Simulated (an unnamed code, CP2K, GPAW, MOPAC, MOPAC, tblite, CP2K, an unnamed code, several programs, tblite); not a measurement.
# SrCd2Se3 from cheap methods to r2SCAN

SrCd2Se3 is computed with 9 methods, from the cheapest up to r2SCAN.

Program: MOPAC, tblite, CP2K, the unnamed code (versions at each run). Level of theory: no spin polarisation, static lattice; gaps from single points on the cell relaxed beforehand with r²SCAN. These are calculated values, not measurements.

4 further runs of the same task are left out: 4 set aside as unsound or not needed.

## 1. The starting structure

It takes space group I4/mmm (No. 139, tetragonal). The conventional cell has a = 4.223 Å, b = 4.223 Å, c = 17.310 Å, α = 90.00°, β = 90.00°, γ = 90.00°. Around Sr (site symmetry 4/mmm) lie 6 Se at 2.99 to 3.03 Å. Se (site symmetry 4mm) is surrounded by 5 Cd at 2.72 to 2.99 Å and 1 Sr at 3.03 Å. Around Cd (site symmetry 4mm) lie 6 Se at 2.72 to 2.99 Å. Around Se (site symmetry 4/mmm) lie 2 Cd at 2.91 Å and 4 Sr at 2.99 Å.

Coordinates:

```cif
data_structure
_symmetry_space_group_name_H-M 'P 1'
_symmetry_Int_Tables_number 1
_cell_length_a 9.1556
_cell_length_b 9.1556
_cell_length_c 9.1556
_cell_angle_alpha 153.333
_cell_angle_beta 153.333
_cell_angle_gamma 38.070
_cell_volume 154.34
loop_
_atom_site_label
_atom_site_type_symbol
_atom_site_fract_x
_atom_site_fract_y
_atom_site_fract_z
_atom_site_occupancy
Sr1 Sr 0.00000 0.00000 0.00000 1
Se1 Se 0.82507 0.82507 0.00000 1
Cd1 Cd 0.33180 0.33180 0.00000 1
Se2 Se 0.17493 0.17493 0.00000 1
Cd2 Cd 0.66820 0.66820 0.00000 1
Se3 Se 0.50000 0.50000 0.00000 1
```

The structure type (ordered alloy on rocksalt lattice) is imposed and need not be the compound's stable one.

## 2. PM6 (semi-empirical, MOPAC 23.2.5)

The gap of PM6 and PM7 is a difference of Hartree-Fock-like orbital energies, with no screening; it often comes out too large, and it hangs on the parameters.

Contents of run.mop:

```
PM6 1SCF GRADIENTS AUX(PRECISION=6) THREADS=1
crystal as a cluster of 2x2x1 conventional cells

Sr 0.000000 1 0.000000 1 0.000000 1
Se 0.000000 1 0.000000 1 14.281863 1
Cd 0.000000 1 0.000000 1 5.743395 1
Se 0.000000 1 0.000000 1 3.028019 1
Cd 0.000000 1 0.000000 1 11.566486 1
Se 0.000000 1 0.000000 1 8.654941 1
Sr 4.222927 1 0.000000 1 0.000000 1
Se 4.222927 1 0.000000 1 14.281863 1
Cd 4.222927 1 0.000000 1 5.743395 1
Se 4.222927 1 0.000000 1 3.028019 1
Cd 4.222927 1 0.000000 1 11.566486 1
Se 4.222927 1 0.000000 1 8.654941 1
Sr 0.000000 1 4.222927 1 0.000000 1
Se 0.000000 1 4.222927 1 14.281863 1
Cd 0.000000 1 4.222927 1 5.743395 1
Se 0.000000 1 4.222927 1 3.028019 1
Cd 0.000000 1 4.222927 1 11.566486 1
Se 0.000000 1 4.222927 1 8.654941 1
Sr 2.111463 1 2.111463 1 8.654941 1
Se 2.111463 1 2.111463 1 5.626922 1
Cd 2.111463 1 2.111463 1 14.398336 1
Se 2.111463 1 2.111463 1 11.682959 1
Cd 2.111463 1 2.111463 1 2.911546 1
Se 2.111463 1 2.111463 1 0.000000 1
Sr 4.222927 1 4.222927 1 0.000000 1
Se 4.222927 1 4.222927 1 14.281863 1
Cd 4.222927 1 4.222927 1 5.743395 1
Se 4.222927 1 4.222927 1 3.028019 1
Cd 4.222927 1 4.222927 1 11.566486 1
Se 4.222927 1 4.222927 1 8.654941 1
Sr 6.334390 1 2.111463 1 8.654941 1
Se 6.334390 1 2.111463 1 5.626922 1
Cd 6.334390 1 2.111463 1 14.398336 1
Se 6.334390 1 2.111463 1 11.682959 1
Cd 6.334390 1 2.111463 1 2.911546 1
Se 6.334390 1 2.111463 1 0.000000 1
Sr 2.111463 1 6.334390 1 8.654941 1
Se 2.111463 1 6.334390 1 5.626922 1
Cd 2.111463 1 6.334390 1 14.398336 1
Se 2.111463 1 6.334390 1 11.682959 1
Cd 2.111463 1 6.334390 1 2.911546 1
Se 2.111463 1 6.334390 1 0.000000 1
Sr 6.334390 1 6.334390 1 8.654941 1
Se 6.334390 1 6.334390 1 5.626922 1
Cd 6.334390 1 6.334390 1 14.398336 1
Se 6.334390 1 6.334390 1 11.682959 1
Cd 6.334390 1 6.334390 1 2.911546 1
Se 6.334390 1 6.334390 1 0.000000 1
Tv 8.445853 1 0.000000 1 0.000000 1
Tv 0.000000 1 8.445853 1 0.000000 1
Tv 0.000000 1 0.000000 1 17.309881 1
```

The run is started by

```bash
$ mopac run.mop
```

The log of the run (excerpt; [...] marks lines left out):

```text
[...]
           Empirical Formula: Sr8 Se24 Cd16  =    48 atoms
[...]
     SCF FIELD WAS ACHIEVED
[...]
                                                       MOPAC v23.2.5 Linux
          FINAL HEAT OF FORMATION =      -4962.45468 KCAL/MOL =  -20762.91040 KJ/MOL
          H.o.F. per unit cell    =       -620.30684 KCAL, for 8 unit cells, unit cell = Sr1 Se3 Cd2
          GRADIENT NORM           =        851.01213          =       122.83302 PER ATOM
          IONIZATION POTENTIAL    =          7.883751 EV
          HOMO LUMO ENERGIES (EV) =         -7.884 -6.268
          NO. OF FILLED LEVELS    =         96
          MOLECULAR WEIGHT        =       4394.5600         POINT GROUP:  Cs
          VOLUME OF UNIT CELL     =       1234.756 CUBIC ANGSTROMS
          DENSITY                 =          5.910 GRAMS/CC
                              A   =          8.446 ANGSTROMS
                              B   =          8.446 ANGSTROMS
                              C   =         17.310 ANGSTROMS
[...]
                             CARTESIAN COORDINATES
   1   Sr        0.000000000     0.000000000     0.000000000
   2   Se        0.000000000     0.000000000    14.281863000
   3   Cd        0.000000000     0.000000000     5.743395000
   4   Se        0.000000000     0.000000000     3.028019000
   5   Cd        0.000000000     0.000000000    11.566486000
   6   Se        0.000000000     0.000000000     8.654941000
   7   Sr        4.222927000     0.000000000     0.000000000
   8   Se        4.222927000     0.000000000    14.281863000
   9   Cd        4.222927000     0.000000000     5.743395000
  10   Se        4.222927000     0.000000000     3.028019000
  11   Cd        4.222927000     0.000000000    11.566486000
  12   Se        4.222927000     0.000000000     8.654941000
  13   Sr        0.000000000     4.222927000     0.000000000
[...]
              NET ATOMIC CHARGES AND DIPOLE CONTRIBUTIONS
  ATOM NO.   TYPE          CHARGE      No. of ELECS.   s-Pop       p-Pop
    1         Sr           0.355139        1.6449     0.44895     1.19591
    2         Se          -0.803325        6.8033     1.99328     4.81004
    3         Cd           0.870307        1.1297     0.77701     0.35268
    4         Se          -0.803683        6.8037     1.99328     4.81040
    5         Cd           0.870292        1.1297     0.77704     0.35266
    6         Se          -0.486381        6.4864     1.98286     4.50352
    7         Sr           0.383751        1.6162     0.43675     1.17950
    8         Se          -0.801331        6.8013     1.99322     4.80811
    9         Cd           0.869476        1.1305     0.77781     0.35271
   10         Se          -0.801355        6.8014     1.99322     4.80814
   11         Cd           0.869452        1.1305     0.77783     0.35272
   12         Se          -0.517353        6.5174     1.98294     4.53442
[...]
 * JOB ENDED NORMALLY *
[...]
```

Hardware: 1 thread of Arm Neoverse V1, shared host.

Gap 1.62 eV. The 48 atoms of the cluster fold only a few k-points onto the zone centre, so gap and energy may not be converged in the cluster's size. The state is unphysical (a heat of formation of -103 kcal/mol an atom), so these numbers say nothing of the crystal.

## 3. GFN1-xTB (tight binding, tblite 0.8.0)

Contents of run.py:

```python
import json
from ase import Atoms
from ase.build import make_supercell
from ase.units import Bohr, GPa, Hartree
from tblite.interface import Calculator

atoms = Atoms(['Sr', 'Se', 'Cd', 'Se', 'Cd', 'Se'],
              cell=[[-2.11146335, 2.11146335, 8.65494072], [2.11146335, -2.11146335, 8.65494072], [2.11146335, 2.11146335, -8.65494072]],
              scaled_positions=[[0.0, 0.0, 0.0], [0.825069939, 0.825069939, 0.0], [0.33179864, 0.33179864, 0.0], [0.174930061, 0.174930061, 0.0], [0.66820136, 0.66820136, 0.0], [0.5, 0.5, 0.0]],
              pbc=True)
cluster = make_supercell(atoms, [[0, 2, 2], [2, 0, 2], [1, 1, 0]])
calc = Calculator('GFN1-xTB', cluster.numbers, cluster.positions / Bohr, lattice=cluster.cell[:] / Bohr, periodic=cluster.pbc)
calc.set('temperature', 0.02 / Hartree)
calc.set('max-iter', 150)
res = calc.singlepoint()
levels = res.get('orbital-energies') * Hartree
nv = round(res.get('orbital-occupations').sum() / 2)
cells = len(cluster) // len(atoms)
out = {'energy_per_cell': res.get('energy') * Hartree / cells, 'homo': levels[nv - 1], 'lumo': levels[nv],
       'stress': (-res.get('virial') * Hartree / cluster.get_volume() / GPa).tolist(), 'charges': res.get('charges')[:len(atoms)].tolist(), 'electrons': 2 * nv / cells}
json.dump(out, open('results.json', 'w'))
for key, value in out.items():
    print(key, value)
```

The run is started by

```bash
$ python run.py
```

The log of the run:

```text
------------------------------------------------------------
  cycle        total energy    energy error   density error
------------------------------------------------------------
      1     -94.53413684897  -9.4183563E+01   6.3950840E-01
      2      1827.185637386   1.9217198E+03   1.6521440E+00
      3      1602.597783743  -2.2458785E+02   1.5467459E+00
      4      520.0541947186  -1.0825436E+03   9.5360243E-01
      5     -96.70733582680  -6.1676153E+02   2.6323788E-01
      6     -43.81891911583   5.2888417E+01   3.4280599E-01
      7     -77.00610792033  -3.3187189E+01   2.2852419E-01
      8     -85.51974123248  -8.5136333E+00   1.9808262E-01
      9     -86.76475713806  -1.2450159E+00   1.8626325E-01
     10     -92.79240954912  -6.0276524E+00   1.3908778E-01
     11     -93.54688062327  -7.5447107E-01   1.3024852E-01
     12     -94.21322332418  -6.6634270E-01   1.1943689E-01
     13     -96.08685977509  -1.8736365E+00   1.0220122E-01
     14     -99.60519185555  -3.5183321E+00   5.6276375E-02
     15     -99.42231785086   1.8287400E-01   5.6238402E-02
     16     -99.96101955836  -5.3870171E-01   4.4079033E-02
     17     -100.9819591805  -1.0209396E+00   5.3749360E-03
     18     -100.9910145973  -9.0554168E-03   3.5451776E-03
     19     -100.9767823368   1.4232260E-02   5.7768879E-03
     20     -100.9783370043  -1.5546675E-03   5.4066568E-03
     21     -100.9878665591  -9.5295547E-03   3.5534626E-03
     22     -100.9943025925  -6.4360335E-03   3.2576193E-04
     23     -100.9943292003  -2.6607765E-05   1.4186772E-04
     24     -100.9943407623  -1.1561964E-05   4.3137754E-05
     25     -100.9943413280  -5.6576587E-07   3.0150081E-05
     26     -100.9943414831  -1.5505668E-07   2.2574827E-05
     27     -100.9943414850  -1.9172148E-09   1.5325801E-05
------------------------------------------------------------

energy_per_cell -343.5245015531275
homo 35.778159264818186
lumo 35.77815926488621
stress [[-4.759749308347726, 0.00013098697673252923, -0.000647226566432005], [0.0001309869767325506, -4.759749308350117, -0.0006472265662457996], [-0.0006472265664319618, -0.0006472265662458002, -9.838284419568119]]
charges [0.8436747643102948, -0.4990138043727929, 0.43002551733841315, -0.4993712563711768, 0.42917646779739693, -0.7140800967773533]
electrons 24.0
```

No gap; pressure -6.5 GPa. The 48 atoms of the cluster fold only a few k-points onto the zone centre, so gap and energy may not be converged in the cluster's size. The state is unphysical (a highest filled level at 36 eV), so these numbers say nothing of the crystal.

## 4. GFN2-xTB (tight binding, tblite 0.8.0)

Contents of run.py:

```python
import json
from ase import Atoms
from ase.build import make_supercell
from ase.units import Bohr, GPa, Hartree
from tblite.interface import Calculator

atoms = Atoms(['Sr', 'Se', 'Cd', 'Se', 'Cd', 'Se'],
              cell=[[-2.11146335, 2.11146335, 8.65494072], [2.11146335, -2.11146335, 8.65494072], [2.11146335, 2.11146335, -8.65494072]],
              scaled_positions=[[0.0, 0.0, 0.0], [0.825069939, 0.825069939, 0.0], [0.33179864, 0.33179864, 0.0], [0.174930061, 0.174930061, 0.0], [0.66820136, 0.66820136, 0.0], [0.5, 0.5, 0.0]],
              pbc=True)
cluster = make_supercell(atoms, [[0, 2, 2], [2, 0, 2], [1, 1, 0]])
calc = Calculator('GFN2-xTB', cluster.numbers, cluster.positions / Bohr, lattice=cluster.cell[:] / Bohr, periodic=cluster.pbc)
calc.set('temperature', 0.02 / Hartree)
calc.set('max-iter', 150)
res = calc.singlepoint()
levels = res.get('orbital-energies') * Hartree
nv = round(res.get('orbital-occupations').sum() / 2)
cells = len(cluster) // len(atoms)
out = {'energy_per_cell': res.get('energy') * Hartree / cells, 'homo': levels[nv - 1], 'lumo': levels[nv],
       'stress': (-res.get('virial') * Hartree / cluster.get_volume() / GPa).tolist(), 'charges': res.get('charges')[:len(atoms)].tolist(), 'electrons': 2 * nv / cells}
json.dump(out, open('results.json', 'w'))
for key, value in out.items():
    print(key, value)
```

The run is started by

```bash
$ python run.py
```

The log of the run:

```text
------------------------------------------------------------
  cycle        total energy    energy error   density error
------------------------------------------------------------
      1     -83.29023956717  -8.3430397E+01   7.5712392E-01
      2     -85.01002023606  -1.7197807E+00   1.9517900E+00
      3     -91.51637784198  -6.5063576E+00   5.3037562E-01
      4     -91.00070231209   5.1567553E-01   2.9489075E-01
      5     -91.98023764959  -9.7953534E-01   2.9467846E-01
      6     -92.09244840414  -1.1221075E-01   1.3482915E-01
      7     -92.18969100304  -9.7242599E-02   1.8482624E-02
      8     -91.98398460440   2.0570640E-01   8.3087301E-02
      9     -92.01734812000  -3.3363516E-02   7.8830084E-02
     10     -92.16915670374  -1.5180858E-01   3.5146700E-02
     11     -92.18802255387  -1.8865850E-02   3.4796764E-02
     12     -92.19357740446  -5.5548506E-03   4.5837633E-02
     13     -92.18612484218   7.4525623E-03   4.5639090E-02
     14     -92.18638443765  -2.5959546E-04   3.7403357E-02
     15     -92.18846675554  -2.0823179E-03   2.7534291E-02
     16     -92.18889434204  -4.2758650E-04   1.3223314E-02
     17     -92.18680479514   2.0895469E-03   1.0244486E-02
     18     -92.18617466635   6.3012879E-04   1.2208448E-02
     19     -92.18628888213  -1.1421577E-04   1.2026014E-02
     20     -92.19052481351  -4.2359314E-03   9.2178816E-03
     21     -92.19244875516  -1.9239416E-03   8.9777594E-03
     22     -92.19441482705  -1.9660719E-03   1.1913792E-02
     23     -92.19487372256  -4.5889552E-04   1.0324539E-02
     24     -92.19507738239  -2.0365983E-04   7.0993973E-03
     25     -92.19578883900  -7.1145661E-04   4.5567076E-03
     26     -92.19575949595   2.9343050E-05   8.3490056E-03
     27     -92.19554032325   2.1917270E-04   8.9174512E-03
[... 18 lines of this table left out ...]
     46     -92.19594412558   1.3564872E-07   3.3681630E-04
     47     -92.19594410892   1.6654354E-08   3.3695699E-04
     48     -92.19594568837  -1.5794426E-06   3.3819550E-04
     49     -92.19595206115  -6.3727848E-06   2.6618858E-04
     50     -92.19595416845  -2.1073037E-06   2.0003485E-04
     51     -92.19595376797   4.0048458E-07   1.6656095E-04
     52     -92.19595348845   2.7952362E-07   1.4044426E-04
     53     -92.19595379300  -3.0455412E-07   1.2681278E-04
     54     -92.19595369961   9.3390071E-08   1.3391831E-04
     55     -92.19595360279   9.6818809E-08   1.4588023E-04
     56     -92.19595384866  -2.4586562E-07   1.1905361E-04
     57     -92.19595423102  -3.8236155E-07   3.7266127E-05
     58     -92.19595429393  -6.2915092E-08   1.5060351E-05
------------------------------------------------------------

energy_per_cell -313.59746277214475
homo -10.867355157415671
lumo -10.782573856221441
stress [[3.531759328210688, 2.7290425490191762e-08, 4.843383260951065e-08], [2.729042552756559e-08, 3.531759328215186, 5.0984224509620225e-08], [4.8433832616174344e-08, 5.09842245083776e-08, -2.172114571094343]]
charges [0.8437321637695108, -0.4491514783147967, 0.3535340596412677, -0.4490449272447208, 0.3535269068823348, -0.6526106350704556]
electrons 24.0
```

Gap 0.08 eV; pressure 1.6 GPa. The 48 atoms of the cluster fold only a few k-points onto the zone centre, so gap and energy may not be converged in the cluster's size.

Further single points at scaled volumes (the reference cell, shape and fractional coordinates held; logs not shown):

| volume (Å³/atom) | energy (meV/atom, from the lowest) |
| --- | --- |
| 22.64 | 105.1 |
| 24.18 | 54.8 |
| 25.72 | 29.8 |
| 27.27 | 0.0 |
| 28.81 | 6.1 |

No fit is made from these points.

## 5. PBE/DZVP (small basis, CP2K 2026.2)

A small atomic basis brings errors of its own in gap and pressure, and the grid adds noise to the pressure.

Contents of run.inp:

```
&GLOBAL
 PROJECT run
 RUN_TYPE ENERGY_FORCE
 PRINT_LEVEL LOW
&END GLOBAL
&FORCE_EVAL
 METHOD QS
 STRESS_TENSOR ANALYTICAL
 &DFT
  BASIS_SET_FILE_NAME BASIS_MOLOPT
  POTENTIAL_FILE_NAME GTH_POTENTIALS
  &QS
   EXTRAPOLATION USE_GUESS
  &END QS
  &MGRID
   CUTOFF 350
   REL_CUTOFF 50
  &END MGRID
  &XC
   &XC_FUNCTIONAL PBE
   &END XC_FUNCTIONAL
  &END XC
  &KPOINTS
   SCHEME MONKHORST-PACK 5 5 5
   SYMMETRY F
   FULL_GRID F
  &END KPOINTS
  &SCF
   ADDED_MOS 12
   EPS_SCF 1e-6
   MAX_SCF 80
   &DIAGONALIZATION
   &END DIAGONALIZATION
   &MIXING
    METHOD BROYDEN_MIXING
    ALPHA 0.3
   &END MIXING
   &SMEAR
    METHOD FERMI_DIRAC
    ELECTRONIC_TEMPERATURE [K] 232
   &END SMEAR
   &PRINT
    &ITERATION_INFO
    &END ITERATION_INFO
   &END PRINT
  &END SCF
  &PRINT
   &BAND_STRUCTURE
    FILE_NAME bands.bs
    ADDED_MOS 6
    &KPOINT_SET
     UNITS B_VECTOR
     SPECIAL_POINT 0.00000000 0.00000000 0.00000000
     NPOINTS 0
    &END KPOINT_SET
    &KPOINT_SET
     UNITS B_VECTOR
     SPECIAL_POINT 0.00000000 0.00000000 0.50000000
     NPOINTS 0
    &END KPOINT_SET
    &KPOINT_SET
     UNITS B_VECTOR
     SPECIAL_POINT 0.25000000 0.25000000 0.25000000
     NPOINTS 0
    &END KPOINT_SET
    &KPOINT_SET
     UNITS B_VECTOR
     SPECIAL_POINT 0.00000000 0.50000000 0.00000000
     NPOINTS 0
    &END KPOINT_SET
    &KPOINT_SET
     UNITS B_VECTOR
     SPECIAL_POINT 0.50000000 0.50000000 -0.50000000
     NPOINTS 0
    &END KPOINT_SET
    &KPOINT_SET
     UNITS B_VECTOR
     SPECIAL_POINT 0.26487918 0.73512082 -0.26487918
     NPOINTS 0
    &END KPOINT_SET
    &KPOINT_SET
     UNITS B_VECTOR
     SPECIAL_POINT -0.26487918 0.26487918 0.26487918
     NPOINTS 0
    &END KPOINT_SET
    &KPOINT_SET
     UNITS B_VECTOR
     SPECIAL_POINT -0.02975835 0.02975835 0.50000000
     NPOINTS 0
    &END KPOINT_SET
    &KPOINT_SET
     UNITS B_VECTOR
     SPECIAL_POINT 0.50000000 0.50000000 -0.02975835
     NPOINTS 0
    &END KPOINT_SET
    &KPOINT_SET
     UNITS B_VECTOR
     SPECIAL_POINT 0.32812500 -0.32812500 -0.50000000
     NPOINTS 0
    &END KPOINT_SET
    &KPOINT_SET
     UNITS B_VECTOR
     SPECIAL_POINT 0.25000000 0.00000000 0.00000000
     NPOINTS 0
    &END KPOINT_SET
    &KPOINT_SET
     UNITS B_VECTOR
     SPECIAL_POINT 0.00000000 0.25000000 0.00000000
     NPOINTS 0
    &END KPOINT_SET
    &KPOINT_SET
     UNITS B_VECTOR
     SPECIAL_POINT 0.00000000 0.00000000 0.25000000
     NPOINTS 0
    &END KPOINT_SET
    &KPOINT_SET
     UNITS B_VECTOR
     SPECIAL_POINT 0.25000000 0.25000000 0.00000000
     NPOINTS 0
    &END KPOINT_SET
    &KPOINT_SET
     UNITS B_VECTOR
     SPECIAL_POINT 0.25000000 0.00000000 0.25000000
     NPOINTS 0
    &END KPOINT_SET
    &KPOINT_SET
     UNITS B_VECTOR
     SPECIAL_POINT 0.00000000 0.25000000 0.25000000
     NPOINTS 0
    &END KPOINT_SET
   &END BAND_STRUCTURE
  &END PRINT
 &END DFT
 &SUBSYS
  &CELL
   A 9.15557502 0.00000000 0.00000000
   B 7.20778803 5.64555981 0.00000000
   C -8.18168152 -2.82277991 2.98606010
  &END CELL
  &COORD
   SCALED
   Sr 0.00000000 0.00000000 -0.00000000
   Se 0.82506994 0.82506994 -0.00000000
   Cd 0.33179864 0.33179864 -0.00000000
   Se 0.17493006 0.17493006 -0.00000000
   Cd 0.66820136 0.66820136 0.00000000
   Se 0.50000000 0.50000000 -0.00000000
  &END COORD
  &KIND Sr
   BASIS_SET DZVP-MOLOPT-SR-GTH
   POTENTIAL GTH-PBE
  &END KIND
  &KIND Se
   BASIS_SET DZVP-MOLOPT-SR-GTH
   POTENTIAL GTH-PBE
  &END KIND
  &KIND Cd
   BASIS_SET DZVP-MOLOPT-SR-GTH
   POTENTIAL GTH-PBE
  &END KIND
 &END SUBSYS
 &PRINT
  &STRESS_TENSOR
  &END STRESS_TENSOR
  &FORCES
  &END FORCES
 &END PRINT
&END FORCE_EVAL
```

The run is started by

```bash
$ cp2k.psmp -i run.inp
```

The log of the run (excerpt; [...] marks lines left out):

```text
[...]
 CP2K| version string:                                       CP2K version 2026.2
[...]
                             - Atoms:                                          6
[...]
                             - Spherical basis functions:                    103
[...]
 Number of electrons:                                                         52
[...]
     1 NoMix/Diag. 0.30E+00     1.84313949      -151.6775635721 -1.52E+02
[...]
    14 Broy./Diag. 0.30E+00     0.00000066      -151.3626981572  2.79E-06
  *** SCF run converged in    14 steps ***
[...]
  Overlap energy of the core charge distribution:               0.00000000023151
  Self energy of the core charge distribution:               -266.22255986239423
  Core Hamiltonian energy:                                     74.73653964284733
  Hartree energy:                                              64.07061133366574
  Exchange-correlation energy:                                -23.94727767640810
  Electronic entropic energy:                                  -0.00001159536212
  Fermi energy:                                                 0.17320756307370
  Total energy:                                              -151.36269815720163
  Total energy (extrapolated to T->0):                       -151.36269235952057
[...]
 ENERGY| Total FORCE_EVAL ( QS ) energy [hartree]           -151.362697501170061
 FORCES| Atomic forces [hartree/bohr]
 FORCES|   Atom     x               y               z               |f|
 FORCES|      1  1.86783355E-08 -1.64632109E-08  4.52691022E-14   2.48981431E-08
 FORCES|      2  1.12684572E-03  3.88767529E-04 -4.43372580E-08   1.19202411E-03
 FORCES|      3  1.47188264E-03  5.07916722E-04  1.43475370E-09   1.55705424E-03
 FORCES|      4 -1.12686802E-03 -3.88674203E-04  4.43369942E-08   1.19201476E-03
 FORCES|      5 -1.47192720E-03 -5.07996716E-04 -1.43474900E-09   1.55712246E-03
 FORCES|      6  4.82197143E-08  3.13187931E-09  3.67438221E-16   4.83213153E-08
 FORCES| Sum     3.09018616E-11  1.29540434E-12 -2.13426417E-13
 FORCES| Total atomic force                                       3.09297377E-11
[...]
```

Run time: 53 s. Hardware: 2 threads of Arm Neoverse V1, shared host; peak memory 0.94 GiB.

Gap 0.06 eV; pressure 2.0 GPa.

Further single points at scaled volumes (the reference cell, shape and fractional coordinates held; logs not shown):

| volume (Å³/atom) | energy (meV/atom, from the lowest) |
| --- | --- |
| 22.64 | 127.7 |
| 24.18 | 41.7 |
| 25.72 | 3.7 |
| 27.27 | 0.0 |
| 28.81 | 21.2 |

A third-order Birch-Murnaghan fit gives V₀ = 26.67 Å³ an atom and B₀ = 50 GPa, with shape and fractional coordinates held.

(Continued in part 2 of 2.)
